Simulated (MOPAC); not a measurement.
# PM7 run of C2H4OSi (SMILES O=C=C[SiH3])

What is the adiabatic ionisation energy of C2H4OSi at PM7? 

The results are computed with MOPAC 23.2.5.

12 further runs of the same task are left out: 1 that didn't finish, 11 set aside as unsound or not needed.

## Step 1: The molecule

The species is C2H4OSi (8 atoms), meant as a singlet with charge 0. SMILES: `O=C=C[SiH3]`. All atoms were displaced at random from a relaxed shape. The run starts from this shape.

Bond lengths: O1–C2 1.158 Å, C2–C3 1.297 Å, C3–Si4 1.839 Å, C3–H5 1.097 Å, Si4–H6 1.505 Å, Si4–H7 1.479 Å, Si4–H8 1.499 Å. Angles: O1–C2–C3 176.9°, C2–C3–Si4 121.3°, C2–C3–H5 116.6°, Si4–C3–H5 122.1°, C3–Si4–H6 111.9°, C3–Si4–H7 111.4°, C3–Si4–H8 107.3°, H6–Si4–H7 107.5°, H6–Si4–H8 108.2°, H7–Si4–H8 110.4°.

## Step 2: A geometry optimisation at PM7

File job.mop:

```
PM7 GNORM=0.05 PRECISE CYCLES=300 DISP GRADIENTS EF THREADS=1 AUX(PRECISION=6)
C2H4OSi optimise

O      1.422826 1    -1.287369 1     1.951288 1
C      1.189632 1    -0.645696 1     1.016114 1
C      0.860463 1     0.068162 1    -0.015135 1
Si    -0.898473 1     0.281707 1    -0.508330 1
H      1.683475 1     0.522629 1    -0.581055 1
H     -1.315187 1     1.727673 1    -0.489359 1
H     -1.144020 1    -0.234028 1    -1.872391 1
H     -1.734529 1    -0.460517 1     0.490219 1
```

The run is started by

```bash
mopac job.mop
```

job.out:

```text
MOPAC v23.2.5
PM7 CALCULATION RESULTS

 *  PM7        - The PM7 Hamiltonian to be used
 *  PRECISE    - TIGHTER CRITERIA TO BE USED
 *  EF         - USE EF ROUTINE FOR MINIMUM SEARCH
 *  THREADS=1  - MULTI-THREADING NOT USED
 *  CYCLES=    - DO A MAXIMUM OF 300 STEPS
 *  GNORM      - EXIT WHEN GRADIENT NORM DROPS BELOW 0.050
 *  AUX        - OUTPUT AUXILIARY INFORMATION
 *  GRADIENTS  - ALL GRADIENTS TO BE PRINTED
 *  DISP       - PRINT DISPERSION AND HYDROGEN BOND ENERGIES
PM7 GNORM=0.05 PRECISE CYCLES=300 DISP GRADIENTS EF THREADS=1 AUX(PRECISION=6)
 C2H4OSi optimise

   ATOM   CHEMICAL          X               Y               Z
  NUMBER   SYMBOL      (ANGSTROMS)     (ANGSTROMS)     (ANGSTROMS)

     1       O          1.42282600  *  -1.28736900  *   1.95128800  *
     2       C          1.18963200  *  -0.64569600  *   1.01611400  *
     3       C          0.86046300  *   0.06816200  *  -0.01513500  *
     4      Si         -0.89847300  *   0.28170700  *  -0.50833000  *
     5       H          1.68347500  *   0.52262900  *  -0.58105500  *
     6       H         -1.31518700  *   1.72767300  *  -0.48935900  *
     7       H         -1.14402000  *  -0.23402800  *  -1.87239100  *
     8       H         -1.73452900  *  -0.46051700  *   0.49021900  *

          CARTESIAN COORDINATES

    NO.       ATOM           X           Y           Z

     1         O          1.4228     -1.2874      1.9513
     2         C          1.1896     -0.6457      1.0161
     3         C          0.8605      0.0682     -0.0151
     4        Si         -0.8985      0.2817     -0.5083
     5         H          1.6835      0.5226     -0.5811
     6         H         -1.3152      1.7277     -0.4894
     7         H         -1.1440     -0.2340     -1.8724
     8         H         -1.7345     -0.4605      0.4902

           Empirical Formula: C2 H4 O Si  =     8 atoms

      MOLECULAR POINT GROUP   :   Cs

      RHF CALCULATION, NO. OF DOUBLY OCCUPIED LEVELS = 11

          Geometry optimization using EF

          DIAGONAL MATRIX USED AS START HESSIAN

 CYCLE:     1 TIME:   0.008 TIME LEFT:  2.00D  GRAD.:   267.153 HEAT: -20.02043
 CYCLE:     2 TIME:   0.008 TIME LEFT:  2.00D  GRAD.:   105.870 HEAT: -22.30664
 CYCLE:     3 TIME:   0.008 TIME LEFT:  2.00D  GRAD.:    49.629 HEAT: -23.23661
 CYCLE:     4 TIME:   0.000 TIME LEFT:  2.00D  GRAD.:   123.808 HEAT: -23.77068
 CYCLE:     5 TIME:   0.000 TIME LEFT:  2.00D  GRAD.:    21.702 HEAT: -24.60850
 CYCLE:     6 TIME:   0.008 TIME LEFT:  2.00D  GRAD.:    14.197 HEAT: -24.90396
 CYCLE:     7 TIME:   0.000 TIME LEFT:  2.00D  GRAD.:    10.904 HEAT: -25.02879
 CYCLE:     8 TIME:   0.000 TIME LEFT:  2.00D  GRAD.:     9.011 HEAT: -25.08173
 CYCLE:     9 TIME:   0.008 TIME LEFT:  2.00D  GRAD.:     8.905 HEAT: -25.13467
 CYCLE:    10 TIME:   0.000 TIME LEFT:  2.00D  GRAD.:     5.032 HEAT: -25.19395
 CYCLE:    11 TIME:   0.008 TIME LEFT:  2.00D  GRAD.:     2.528 HEAT: -25.21120
 CYCLE:    12 TIME:   0.000 TIME LEFT:  2.00D  GRAD.:     2.628 HEAT: -25.21856
 CYCLE:    13 TIME:   0.000 TIME LEFT:  2.00D  GRAD.:     2.467 HEAT: -25.22783
 CYCLE:    14 TIME:   0.008 TIME LEFT:  2.00D  GRAD.:     1.583 HEAT: -25.23294
 CYCLE:    15 TIME:   0.000 TIME LEFT:  2.00D  GRAD.:     1.214 HEAT: -25.23593
 CYCLE:    16 TIME:   0.008 TIME LEFT:  2.00D  GRAD.:     1.128 HEAT: -25.23731
 CYCLE:    17 TIME:   0.000 TIME LEFT:  2.00D  GRAD.:     0.717 HEAT: -25.23932
 CYCLE:    18 TIME:   0.000 TIME LEFT:  2.00D  GRAD.:     0.571 HEAT: -25.23997
 CYCLE:    19 TIME:   0.008 TIME LEFT:  2.00D  GRAD.:     0.550 HEAT: -25.24151
 CYCLE:    20 TIME:   0.000 TIME LEFT:  2.00D  GRAD.:     0.551 HEAT: -25.24258
 CYCLE:    21 TIME:   0.008 TIME LEFT:  2.00D  GRAD.:     0.464 HEAT: -25.24394
 CYCLE:    22 TIME:   0.000 TIME LEFT:  2.00D  GRAD.:     0.351 HEAT: -25.24433
 CYCLE:    23 TIME:   0.000 TIME LEFT:  2.00D  GRAD.:     0.183 HEAT: -25.24475
 CYCLE:    24 TIME:   0.008 TIME LEFT:  2.00D  GRAD.:     0.176 HEAT: -25.24493
 CYCLE:    25 TIME:   0.000 TIME LEFT:  2.00D  GRAD.:     0.172 HEAT: -25.24503
 CYCLE:    26 TIME:   0.000 TIME LEFT:  2.00D  GRAD.:     0.139 HEAT: -25.24507
 CYCLE:    27 TIME:   0.008 TIME LEFT:  2.00D  GRAD.:     0.099 HEAT: -25.24513
 CYCLE:    28 TIME:   0.000 TIME LEFT:  2.00D  GRAD.:     0.077 HEAT: -25.24518
 CYCLE:    29 TIME:   0.008 TIME LEFT:  2.00D  GRAD.:     0.064 HEAT: -25.24525
 CYCLE:    30 TIME:   0.000 TIME LEFT:  2.00D  GRAD.:     0.038 HEAT: -25.24526

     GRADIENT =  0.03820 IS LESS THAN CUTOFF =  0.05000

 -------------------------------------------------------------------------------
 PM7 GNORM=0.05 PRECISE CYCLES=300 DISP GRADIENTS EF THREADS=1 AUX(PRECISION=6)
 C2H4OSi optimise

     GEOMETRY OPTIMISED USING EIGENVECTOR FOLLOWING (EF).
     SCF FIELD WAS ACHIEVED

                              PM7 CALCULATION

          FINAL HEAT OF FORMATION =        -25.24526 KCAL/MOL =    -105.62618 KJ/MOL

          TOTAL ENERGY            =     -16045.81242 KCAL/MOL = ELECTRONIC ENERGY + CORE-CORE REPULSION
          ENERGY OF ATOMS         =      16020.67998 KCAL/MOL
                              SUM =        -25.13244 KCAL/MOL
          DISPERSION ENERGY       =         -0.19083 KCAL/MOL
                              SUM =        -25.32327 KCAL/MOL = FINAL HEAT OF FORMATION

     *    WARNING - An energy term is incorrect or missing!

     *    FINAL HEAT OF FORMATION     =    -25.24526 KCAL/MOL
     *    SUM OF CONTRIBUTIONS TO HoF =    -25.32327 KCAL/MOL
     *                     DIFFERENCE =      0.07801 KCAL/MOL

          TOTAL ENERGY            =       -695.81228 EV
          ELECTRONIC ENERGY       =      -1873.73250 EV
          CORE-CORE REPULSION     =       1177.92022 EV
          COSMO AREA              =        115.24 SQUARE ANGSTROMS
          COSMO VOLUME            =        102.73 CUBIC ANGSTROMS

          GRADIENT NORM           =          0.03820          =       0.01350 PER ATOM
          IONIZATION POTENTIAL    =          9.852747 EV
          HOMO LUMO ENERGIES (EV) =         -9.853  0.049
          NO. OF FILLED LEVELS    =         11
          MOLECULAR WEIGHT        =         72.1385         POINT GROUP:  Cs

          MOLECULAR DIMENSIONS (Angstroms)

            Atom       Atom       Distance
            H     7    O     1     4.69608
            H     8    H     5     3.58405
            H     7    H     6     2.27368

          SCF CALCULATIONS        =         34

          WALL-CLOCK TIME         =      0.117 SECONDS
          COMPUTATION TIME        =      0.113 SECONDS

       FINAL  POINT  AND  DERIVATIVES

   PARAMETER     ATOM    TYPE            VALUE        GRADIENT
      1          1  O    CARTESIAN X     1.430525      0.013550  KCAL/ANGSTROM
      2          1  O    CARTESIAN Y    -1.289692      0.012091  KCAL/ANGSTROM
      3          1  O    CARTESIAN Z     1.959914      0.008394  KCAL/ANGSTROM
      4          2  C    CARTESIAN X     1.167366     -0.014191  KCAL/ANGSTROM
      5          2  C    CARTESIAN Y    -0.650569     -0.008629  KCAL/ANGSTROM
      6          2  C    CARTESIAN Z     1.026862     -0.007154  KCAL/ANGSTROM
      7          3  C    CARTESIAN X     0.843507     -0.000532  KCAL/ANGSTROM
      8          3  C    CARTESIAN Y     0.072817     -0.020079  KCAL/ANGSTROM
      9          3  C    CARTESIAN Z    -0.031516     -0.006904  KCAL/ANGSTROM
     10          4 Si    CARTESIAN X    -0.876140      0.003958  KCAL/ANGSTROM
     11          4 Si    CARTESIAN Y     0.277930      0.005861  KCAL/ANGSTROM
     12          4 Si    CARTESIAN Z    -0.493331     -0.002862  KCAL/ANGSTROM
     13          5  H    CARTESIAN X     1.590924      0.002788  KCAL/ANGSTROM
     14          5  H    CARTESIAN Y     0.568779      0.006627  KCAL/ANGSTROM
     15          5  H    CARTESIAN Z    -0.659712      0.000507  KCAL/ANGSTROM
     16          6  H    CARTESIAN X    -1.254203     -0.005248  KCAL/ANGSTROM
     17          6  H    CARTESIAN Y     1.685575      0.005720  KCAL/ANGSTROM
     18          6  H    CARTESIAN Z    -0.472172      0.008295  KCAL/ANGSTROM
     19          7  H    CARTESIAN X    -1.114443      0.003559  KCAL/ANGSTROM
     20          7  H    CARTESIAN Y    -0.225134     -0.000325  KCAL/ANGSTROM
     21          7  H    CARTESIAN Z    -1.840478      0.002287  KCAL/ANGSTROM
     22          8  H    CARTESIAN X    -1.745709     -0.003885  KCAL/ANGSTROM
     23          8  H    CARTESIAN Y    -0.443520     -0.001267  KCAL/ANGSTROM
     24          8  H    CARTESIAN Z     0.425679     -0.002566  KCAL/ANGSTROM

   ATOM   CHEMICAL          X               Y               Z
  NUMBER   SYMBOL      (ANGSTROMS)     (ANGSTROMS)     (ANGSTROMS)

     1       O          1.43052525  *  -1.28969177  *   1.95991368  *
     2       C          1.16736591  *  -0.65056911  *   1.02686232  *
     3       C          0.84350717  *   0.07281736  *  -0.03151586  *
     4      Si         -0.87613987  *   0.27793015  *  -0.49333123  *
     5       H          1.59092419  *   0.56877915  *  -0.65971248  *
     6       H         -1.25420271  *   1.68557465  *  -0.47217185  *
     7       H         -1.11444304  *  -0.22513399  *  -1.84047800  *
     8       H         -1.74570910  *  -0.44351957  *   0.42567868  *

                             CARTESIAN COORDINATES

   1    O        1.430525252    -1.289691772     1.959913683
   2    C        1.167365912    -0.650569107     1.026862325
   3    C        0.843507175     0.072817356    -0.031515857
   4   Si       -0.876139872     0.277930148    -0.493331228
   5    H        1.590924192     0.568779152    -0.659712480
   6    H       -1.254202705     1.685574652    -0.472171846
   7    H       -1.114443042    -0.225133994    -1.840478001
   8    H       -1.745709102    -0.443519571     0.425678680

           Empirical Formula: C2 H4 O Si  =     8 atoms

      MOLECULAR POINT GROUP   :   Cs

                  EIGENVALUES
 -33.23741 -27.38588 -19.73733 -17.69374 -16.29297 -15.87146 -15.08610 -12.78027
 -12.64374 -12.36071  -9.85275   0.04864   0.75453   2.05090   2.41732   2.62304
   2.90097   5.16132   6.12170   8.14368  21.13828  21.23363  22.02504  22.06344
  22.57182

              NET ATOMIC CHARGES AND DIPOLE CONTRIBUTIONS

  ATOM NO.   TYPE          CHARGE      No. of ELECS.   s-Pop       p-Pop       d-Pop
    1          O          -0.290867        6.2909     1.86785     4.42302
    2          C           0.554459        3.4455     1.13883     2.30671
    3          C          -0.688036        4.6880     1.05551     3.63253
    4         Si           0.087054        3.9129     0.89422     2.87662     0.14211
    5          H           0.231551        0.7684     0.76845
    6          H           0.036464        0.9635     0.96354
    7          H           0.036553        0.9634     0.96345
    8          H           0.032823        0.9672     0.96718
 DIPOLE           X         Y         Z       TOTAL
 POINT-CHG.    -0.965     0.763    -1.178     1.703
 HYBRID         1.073    -0.402     0.677     1.331
 SUM            0.109     0.361    -0.501     0.627

          ATOMIC ORBITAL ELECTRON POPULATIONS

     Atom    s        px        py        pz      x^2-y^2     xz        z^2       yz        xy
    1  O   1.86785   1.47567   1.55353   1.39382
    2  C   1.13883   0.63415   0.82779   0.84477
    3  C   1.05551   1.19257   1.29673   1.14323
    4 Si   0.89422   0.79848   1.04633   1.03181   0.03630   0.03184   0.02988   0.01478   0.02931
    5  H   0.76845
    6  H   0.96354
    7  H   0.96345
    8  H   0.96718

 *                    *
 * JOB ENDED NORMALLY *
 *                    *

 TOTAL JOB TIME:             0.12 SECONDS

 == MOPAC DONE ==
```

Wall time 0.14 s (1 thread of Arm Neoverse N1, shared host).

Steps, from the record of the run:

```
step  energy from the first frame kept (eV)  largest force (eV/Å)
   0                                 0.0000                8.3973
   2                                -0.1395                1.3973
   4                                -0.1990                0.5760
   6                                -0.2172                0.2439
   8                                -0.2218                0.2313
  10                                -0.2251                0.0617
  12                                -0.2258                0.0691
  14                                -0.2262                0.0293
  16                                -0.2263                0.0168
  18                                -0.2264                0.0145
  20                                -0.2265                0.0119
  22                                -0.2265                0.0041
  24                                -0.2266                0.0049
  26                                -0.2266                0.0028
  28                                -0.2266                0.0020
  29                                -0.2266                0.0009
```

After the run. Bond lengths: O1–C2 1.161 Å, C2–C3 1.322 Å, C3–Si4 1.792 Å, C3–H5 1.095 Å, Si4–H6 1.458 Å, Si4–H7 1.458 Å, Si4–H8 1.456 Å. Angles: O1–C2–C3 178.9°, C2–C3–Si4 120.3°, C2–C3–H5 122.7°, Si4–C3–H5 117.1°, C3–Si4–H6 110.8°, C3–Si4–H7 110.8°, C3–Si4–H8 110.7°, H6–Si4–H7 107.7°, H6–Si4–H8 108.3°, H7–Si4–H8 108.3°.

## Step 3: The doublet cation: a geometry optimisation at PM7

File job.mop:

```
PM7 CYCLES=300 DISP GNORM=0.05 UHF DOUBLET CHARGE=1 AUX(PRECISION=9) THREADS=1
C2H4OSi charge 1

O      1.430525 +1    -1.289692 +1     1.959914 +1
C      1.167366 +1    -0.650569 +1     1.026862 +1
C      0.843507 +1     0.072817 +1    -0.031516 +1
Si    -0.876140 +1     0.277930 +1    -0.493331 +1
H      1.590924 +1     0.568779 +1    -0.659712 +1
H     -1.254203 +1     1.685575 +1    -0.472172 +1
H     -1.114443 +1    -0.225134 +1    -1.840478 +1
H     -1.745709 +1    -0.443520 +1     0.425679 +1
```

The run is started by

```bash
mopac job.mop
```

job.out, cut to the lines that bear on the results:

```text
MOPAC v23.2.5
PM7 CALCULATION RESULTS
[...]
 *  GNORM      - EXIT WHEN GRADIENT NORM DROPS BELOW 0.050
[...]
           Empirical Formula: C2 H4 O Si  =     8 atoms
      MOLECULAR POINT GROUP   :   Cs
[...]
 CYCLE:     1 TIME:   0.008 TIME LEFT:  2.00D  GRAD.:   158.925 HEAT:  190.2651
[...]
 CYCLE:    53 TIME:   0.000 TIME LEFT:  2.00D  GRAD.:     0.101 HEAT:  186.2843
[...]
     SCF FIELD WAS ACHIEVED
[...]
                              SUM =        186.28429 KCAL/MOL = FINAL HEAT OF FORMATION
          TOTAL ENERGY            =       -686.63580 EV
          ELECTRONIC ENERGY       =      -1850.30911 EV
          CORE-CORE REPULSION     =       1163.67330 EV
          COSMO AREA              =        117.46 SQUARE ANGSTROMS
          COSMO VOLUME            =        104.77 CUBIC ANGSTROMS
          GRADIENT NORM           =          0.10072          =       0.03561 PER ATOM
          IONIZATION POTENTIAL    =         16.599620 EV
          ALPHA SOMO LUMO (EV)    =        -16.600 -6.527
          BETA  SOMO LUMO (EV)    =        -17.490 -8.419
          NO. OF ALPHA ELECTRONS  =         11
          NO. OF BETA  ELECTRONS  =         10
          MOLECULAR WEIGHT        =         72.1385         POINT GROUP:  Cs
[...]
              NET ATOMIC CHARGES AND DIPOLE CONTRIBUTIONS
  ATOM NO.   TYPE          CHARGE      No. of ELECS.   s-Pop       p-Pop       d-Pop
    1          O           0.118325        5.8817     1.87469     4.00699
    2          C           0.468453        3.5315     1.18362     2.34793
    3          C          -0.244591        4.2446     1.17805     3.06654
    4         Si           0.159931        3.8401     0.93214     2.78585     0.12208
    5          H           0.258151        0.7418     0.74185
    6          H           0.088366        0.9116     0.91163
    7          H           0.088361        0.9116     0.91164
    8          H           0.063005        0.9370     0.93700
 DIPOLE           X         Y         Z       TOTAL
 POINT-CHG.     1.082     0.311    -0.330     1.173
 HYBRID         1.089    -0.484     0.786     1.428
 SUM            2.171    -0.173     0.456     2.225
[...]
                    (S**2)  =    0.765344
[...]
 * JOB ENDED NORMALLY *
[...]
```

Wall time 0.24 s (1 thread of Arm Neoverse N1, shared host).

Step by step:

```
step  energy from the first frame kept (eV)  largest force (eV/Å)
   0                                 0.0000                5.6575
   3                                -0.1211                2.0549
   6                                -0.1666                0.0893
   9                                -0.1697                0.0748
  12                                -0.1710                0.0596
  15                                -0.1720                0.0314
  18                                -0.1723                0.0182
  21                                -0.1726                0.0123
  24                                -0.1726                0.0031
  27                                -0.1726                0.0021
  30                                -0.1726                0.0033
  33                                -0.1726                0.0039
  36                                -0.1726                0.0018
  39                                -0.1725                0.0218
  42                                -0.1726                0.0033
  45                                -0.1726                0.0020
  48                                -0.1726                0.0045
  51                                -0.1726                0.0072
  52                                -0.1726                0.0035
```

After the run. Bond lengths: O1–C2 1.142 Å, C2–C3 1.369 Å, C3–Si4 1.864 Å, C3–H5 1.117 Å, Si4–H6 1.460 Å, Si4–H7 1.460 Å, Si4–H8 1.455 Å. Angles: O1–C2–C3 178.0°, C2–C3–Si4 122.7°, C2–C3–H5 119.9°, Si4–C3–H5 117.5°, C3–Si4–H6 105.6°, C3–Si4–H7 105.9°, C3–Si4–H8 109.1°, H6–Si4–H7 111.5°, H6–Si4–H8 112.2°, H7–Si4–H8 112.2°.

## Step 4: What came out

At PM7:

```
                                                               quantity           value
                                    run 1, PM7: total energy at the end    -25.57063 Eh
                                              run 1, PM7: dipole moment          0.63 D
                                                run 1, PM7: HOMO energy        -9.85 eV
                                                run 1, PM7: LUMO energy         0.05 eV
                                              run 1, PM7: HOMO–LUMO gap         9.90 eV
                                          run 1, PM7: dispersion energy    -0.80 kJ/mol
                                          run 1, PM7: heat of formation  -25.2 kcal/mol
                                doublet cation: total energy at the end    -25.23340 Eh
                             doublet cation: HOMO energy (over α and β)       -16.60 eV
                             doublet cation: LUMO energy (over α and β)        -8.42 eV
                                      doublet cation: dispersion energy    -0.83 kJ/mol
                                      doublet cation: heat of formation  186.3 kcal/mol
                                                   doublet cation: ⟨S²⟩           0.765
adiabatic ionisation energy (to the doublet cation, no zero-point term)        9.173 eV
```

**Reading.** The adiabatic ionisation energy (to the doublet cation, no zero-point term) is 9.17 eV (885 kJ/mol). The optimisation (run 1, PM7) took 29 steps and changed the energy by -0.227 eV. The optimisation (doublet cation) took 52 steps and changed the energy by -0.173 eV.
